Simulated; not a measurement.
# MgTl2: what a guessed cell relaxes into, part 2 of 2

Where does this trial cell of MgTl2 go when cell and atoms are let free?

DFT PBE, scalar-relativistic, plane waves, PAW.

**4. Coarse relaxation, continued**

The end of the coarse run is the new start.

input.yaml

```yaml
crystal:
  lattice:
    - [5.5534148595, 0.0, 0.0]
    - [-2.7767074298, 4.8093983461, 0.0]
    - [0.0, 0.0, 23.8]
  atoms:
    - { symbol: Mg, position: [0.0, 0.0, 0.2941176471] }
    - { symbol: Tl, position: [0.3333333333, 0.6666666667, 0.2941176471] }
    - { symbol: Tl, position: [0.6666666667, 0.3333333333, 0.2941176471] }
  periodic: [true, true, false]
basis:
  ecutwfc: 420
kpoints:
  mp_grid: { grid: [6, 6, 1] }
hamiltonian:
  xc: pbe
scf:
  occupations: { method: gaussian, width: 0.1 }
  lower_state_search: "off"
output:
  forces: true
  stress: true
  eigenvalues: true
relax:
  adjacent_minimum: "off"
  f_tol: 0.04
  max_steps: 70
  cell: { stress_2d_tol: 0.16 }
```

Command:

```sh
> dft run input.yaml --threads 1 --pin off --max-ram 2048MiB --backend cpu --events-out ev --progress --plain --runs-dir out
```

Output (excerpt; [...] marks lines left out):

```text
Warning: RAYON_NUM_THREADS=1 ignored (pool sized by the plan → 1); use --threads N
[...]
Pseudopotentials: kind: paw
Pseudopotential: Mg, paw, valence charge 10, recommended cutoff 420 eV (normal), Mg.paw
Pseudopotential: Tl, paw, valence charge 13, recommended cutoff 420 eV (normal), Tl.paw
Functional definition: PBE
[...]
Crystal: 3 atoms, lattice volume = 635.664 Å³
Basis set: ecut = 420 eV, 12427 PW (Γ), exchange–correlation on 80×80×320 points (8 copies of the dense FFT grid, shifted against one another)
Bands: 22, of which v1, the nominal top of the filled ones, is band 18 counted from 1 (17 counted from 0)
Symmetry: 24 space group operations
Space group: P6/mmm (ITA 191), of the structure as read, at distance tolerance 8.6e-5 Å
k-points: 7 of 36
[...]
SCF iter   1: F=—  HF=-24810.796047 eV  |F-HF|=—  |Δ(HF+E_count)|=         —  Δρ=8.45e-4  dr2=1.31e-2  ethr=1.77e-3  ⟨swp⟩=10.1  Hψ=954  notcnv=0
[...]
  atom   2  Tl    -0.00000000     0.00000000     0.00000000
  atom   3  Tl     0.00000000    -0.00000000     0.00000000
[...]
--- 2D stress c σ (N/m, compression-positive) ---
        0.010105      -0.000000       0.000000
       -0.000000       0.010105       0.000000
        0.000000       0.000000       0.000000
  P = ½ c Tr σ = 0.0101 N/m
--- Band table (eV; the first three rows and the last of 7) ---
[... band rows left out ...]
[...]
--- Relaxed structure (3 steps of the walk, 3 accepted, 1 SCFs on fresh bases) ---
  F+E_penalty+E_count = -24810.83458051 eV   max|allowed force component| = 4.318e-17 eV/Å   (the final SCF, on the basis selected at the relaxed cell)
  cell:  # Å, volume = 603.8771 Å³
    - [5.412781265235684, 2.8136343092682597e-11, 0.0]
    - [-2.7063906326422087, 4.687606080808509, 0.0]
    - [0.0, 0.0, 23.8]
  atoms:
    - { symbol: Mg, position: [1.7532718293597578e-34, -1.052363674942131e-45, 0.29411764710000005] }
    - { symbol: Tl, position: [0.3333333333333333, 0.6666666666666669, 0.29411764710000005] }
    - { symbol: Tl, position: [0.6666666666666666, 0.33333333333333337, 0.29411764710000005] }
```

It took 30 s on 1 thread of Arm Neoverse V2, shared host; peak memory 0.64 GiB.

The steps of the relaxation:

```tsv
step	energy from step 1 (eV/cell)	largest force component (eV/Å)	area (Å²)
1	0.0000	0.0000	26.709
2	-0.0188	0.0000	26.214
3	-0.0320	0.0000	25.373
4	-0.0311	0.0000	25.373
```

Step 1 is the start. The plane-wave basis is chosen anew at step 4, where the geometry repeats and the energy can jump.

```tsv
	before	after
a (Å)	5.553	5.413
b (Å)	5.553	5.413
γ (°)	120.0	120.0
area (Å²/atom)	8.90	8.46
thickness between outermost nuclei (Å)	0.00	0.00
shortest distance (Å)	3.206	3.125
layer group	p6/mmm (No. 80)	p6/mmm (No. 80)
```

**5. Final relaxation**

The end of the coarse run is the new start.

input.yaml

```yaml
crystal:
  lattice:
    - [5.4127812652, 0.0, 0.0]
    - [-2.7063906326, 4.6876060808, 0.0]
    - [0.0, 0.0, 23.8]
  atoms:
    - { symbol: Mg, position: [0.0, 0.0, 0.2941176471] }
    - { symbol: Tl, position: [0.3333333333, 0.6666666667, 0.2941176471] }
    - { symbol: Tl, position: [0.6666666667, 0.3333333333, 0.2941176471] }
  periodic: [true, true, false]
basis:
  ecutwfc: 420
kpoints:
  mp_grid: { grid: [12, 12, 1] }
hamiltonian:
  xc: pbe
scf:
  occupations: { method: gaussian, width: 0.1 }
output:
  forces: true
  stress: true
  eigenvalues: true
relax:
  adjacent_minimum: "off"
  f_tol: 0.01
  max_steps: 80
  cell: { stress_2d_tol: 0.02 }
```

Command:

```sh
> dft run input.yaml --threads 1 --pin off --max-ram 2048MiB --backend cpu --events-out ev --progress --plain --runs-dir out
```

Output (excerpt; [...] marks lines left out):

```text
Warning: RAYON_NUM_THREADS=1 ignored (pool sized by the plan → 1); use --threads N
[...]
Pseudopotentials: kind: paw
Pseudopotential: Mg, paw, valence charge 10, recommended cutoff 420 eV (normal), Mg.paw
Pseudopotential: Tl, paw, valence charge 13, recommended cutoff 420 eV (normal), Tl.paw
Functional definition: PBE
[...]
Crystal: 3 atoms, lattice volume = 603.877 Å³
Basis set: ecut = 420 eV, 11761 PW (Γ), exchange–correlation on 80×80×320 points (8 copies of the dense FFT grid, shifted against one another)
Bands: 22, of which v1, the nominal top of the filled ones, is band 18 counted from 1 (17 counted from 0)
Symmetry: 24 space group operations
Space group: P6/mmm (ITA 191), of the structure as read, at distance tolerance 8.5e-5 Å
k-points: 19 of 144
[...]
SCF iter   1: F=—  HF=-24810.776901 eV  |F-HF|=—  |Δ(HF+E_count)|=         —  Δρ=7.15e-4  dr2=4.86e-3  ethr=1.77e-3  ⟨swp⟩=10.8  Hψ=2683  notcnv=0
[...]
  atom   2  Tl    -0.00000000     0.00000000     0.00000000
  atom   3  Tl     0.00000000    -0.00000000     0.00000000
[...]
--- 2D stress c σ (N/m, compression-positive) ---
        0.014214       0.000000       0.000000
        0.000000       0.014214       0.000000
        0.000000       0.000000       0.000000
  P = ½ c Tr σ = 0.0142 N/m
--- Band table (eV; the first three rows and the last of 19) ---
[... band rows left out ...]
[...]
--- Relaxed structure (3 steps of the walk, 3 accepted, 1 SCFs on fresh bases) ---
  F+E_penalty+E_count = -24810.79402550 eV   max|allowed force component| = 1.665e-16 eV/Å   (the final SCF, on the basis selected at the relaxed cell)
  cell:  # Å, volume = 619.3094 Å³
    - [5.481507675279765, 0.0, 0.0]
    - [-2.7407538376398826, 4.747124897831658, 0.0]
    - [0.0, 0.0, 23.8]
  atoms:
    - { symbol: Mg, position: [-7.850153577162146e-35, -1.0956153517406263e-34, 0.29411764710000005] }
    - { symbol: Tl, position: [0.3333333333333333, 0.6666666666666666, 0.29411764710000005] }
    - { symbol: Tl, position: [0.6666666666666666, 0.3333333333333333, 0.29411764710000005] }
```

Wall time 69 s (1 thread of Arm Neoverse V2, shared host); peak memory 0.73 GiB.

Step by step:

```tsv
step	energy from step 1 (eV/cell)	largest force component (eV/Å)	area (Å²)
1	0.0000	0.0000	25.373
2	-0.0047	0.0000	25.621
3	-0.0075	0.0000	26.021
4	-0.0079	0.0000	26.021
```

Step 1 is the start. The plane-wave basis is chosen anew at step 4, where the geometry repeats and the energy can jump.

```tsv
	before	after
a (Å)	5.413	5.482
b (Å)	5.413	5.482
γ (°)	120.0	120.0
area (Å²/atom)	8.46	8.67
thickness between outermost nuclei (Å)	0.00	0.00
shortest distance (Å)	3.125	3.165
layer group	p6/mmm (No. 80)	p6/mmm (No. 80)
```

**6. Variant: dispersion d4, occupations.method methfessel_paxton, occupations.width 0.001, lower_state_search off**

input.yaml

```yaml
crystal:
  lattice:
    - [5.4815076753, 0.0, 0.0]
    - [-2.7407538376, 4.7471248978, 0.0]
    - [0.0, 0.0, 23.8]
  atoms:
    - { symbol: Mg, position: [0.0, 0.0, 0.2941176471] }
    - { symbol: Tl, position: [0.3333333333, 0.6666666667, 0.2941176471] }
    - { symbol: Tl, position: [0.6666666667, 0.3333333333, 0.2941176471] }
  periodic: [true, true, false]
basis:
  ecutwfc: 420
kpoints:
  mp_grid: { grid: [12, 12, 1] }
hamiltonian:
  xc: pbe
  dispersion: d4
scf:
  occupations: { method: methfessel_paxton, width: 0.001 }
  lower_state_search: "off"
output:
  forces: true
  eigenvalues: true
  stress: true
```

Command:

```sh
> dft run input.yaml --threads 1 --pin off --max-ram 2048MiB --backend cpu --events-out ev --progress --plain --runs-dir out
```

Output (excerpt; [...] marks lines left out):

```text
Warning: RAYON_NUM_THREADS=1 ignored (pool sized by the plan → 1); use --threads N
[...]
Pseudopotentials: kind: paw
Pseudopotential: Mg, paw, valence charge 10, recommended cutoff 420 eV (normal), Mg.paw
Pseudopotential: Tl, paw, valence charge 13, recommended cutoff 420 eV (normal), Tl.paw
Functional definition: PBE
[...]
Crystal: 3 atoms, lattice volume = 619.309 Å³
Basis set: ecut = 420 eV, 12025 PW (Γ), exchange–correlation on 80×80×320 points (8 copies of the dense FFT grid, shifted against one another)
Bands: 22, of which v1, the nominal top of the filled ones, is band 18 counted from 1 (17 counted from 0)
Symmetry: 24 space group operations
Space group: P6/mmm (ITA 191), of the structure as read, at distance tolerance 8.5e-5 Å
k-points: 19 of 144
[...]
SCF iter   1: F=—  HF=-24811.095080 eV  |F-HF|=—  |Δ(HF+E_count)|=         —  Δρ=6.84e-4  dr2=5.04e-3  ethr=1.77e-3  ⟨swp⟩=12.5  Hψ=2849  notcnv=0
[...]
SCF converged after 21 iterations
Stability not checked: this state was not tested for a lower state beside it, because cold or Methfessel-Paxton smearing, or corrected tetrahedra, fill the levels in a way that the test cannot read (fill_not_monotonic; see scf.lower_state_search)
Free energy (F): -24811.104668 eV
[...]
E sigma→0 (E₀):  -24811.104661 eV
Entropy (-TS):   -0.000025 eV (-0.008 meV/atom)
Fermi energy:    -3.827324 eV
[...]
--- Forces (eV/Å), atoms counted from 1 ---
  atom   1  Mg    -0.00000000     0.00000000     0.00000000
  atom   2  Tl     0.00000000     0.00000000    -0.00000000
  atom   3  Tl     0.00000000    -0.00000000     0.00000000
[...]
--- 2D stress c σ (N/m, compression-positive) ---
       -0.265117       0.000000       0.000000
        0.000000      -0.265117       0.000000
        0.000000       0.000000       0.000000
  P = ½ c Tr σ = -0.2651 N/m
--- Band table (eV; the first three rows and the last of 19) ---
[... band rows left out ...]
[...]
```

Wall time 27 s (1 thread of Arm Neoverse V2, shared host); peak memory 0.72 GiB.

```tsv
run	ending	energy change	gap (eV)	force (eV/Å)	cycles	time
step 5	converged	0	0.00	0.00	-	69 s
variant	converged	-106.1 meV/atom (σ→0) (offset of the dispersion model)	0.00	0.00	21	27 s
```

Changing the dispersion term, smearing and search for lower states moves the energy by -106.1 meV/atom (σ→0 values).

**7. Summary of results**

The summary covers parts 1 to 2. Changes of volume or cell count from the first structure of part 1.

| quantity | value |
| --- | --- |
| symmetry at the end (tolerance 0.05 Å) | layer group p6/mmm (No. 80) |
| relaxed cell | a = 5.482 Å, b = 5.482 Å, γ = 120.0° |
| area | 8.67 Å²/atom |
| thickness between outermost nuclei | 0.00 Å |
| energy over the elements | +0.44 eV/atom |
| gap on the mesh | none (metal) |

The layer group p6/mmm (No. 80) is kept, and the area per atom shrinks by 25.6 % from the first guess. With a positive formation energy it can't be a ground state. No finished test with a distortion of lower symmetry is shown, so the end may be a saddle point. Spin-orbit coupling is left out for Tl.
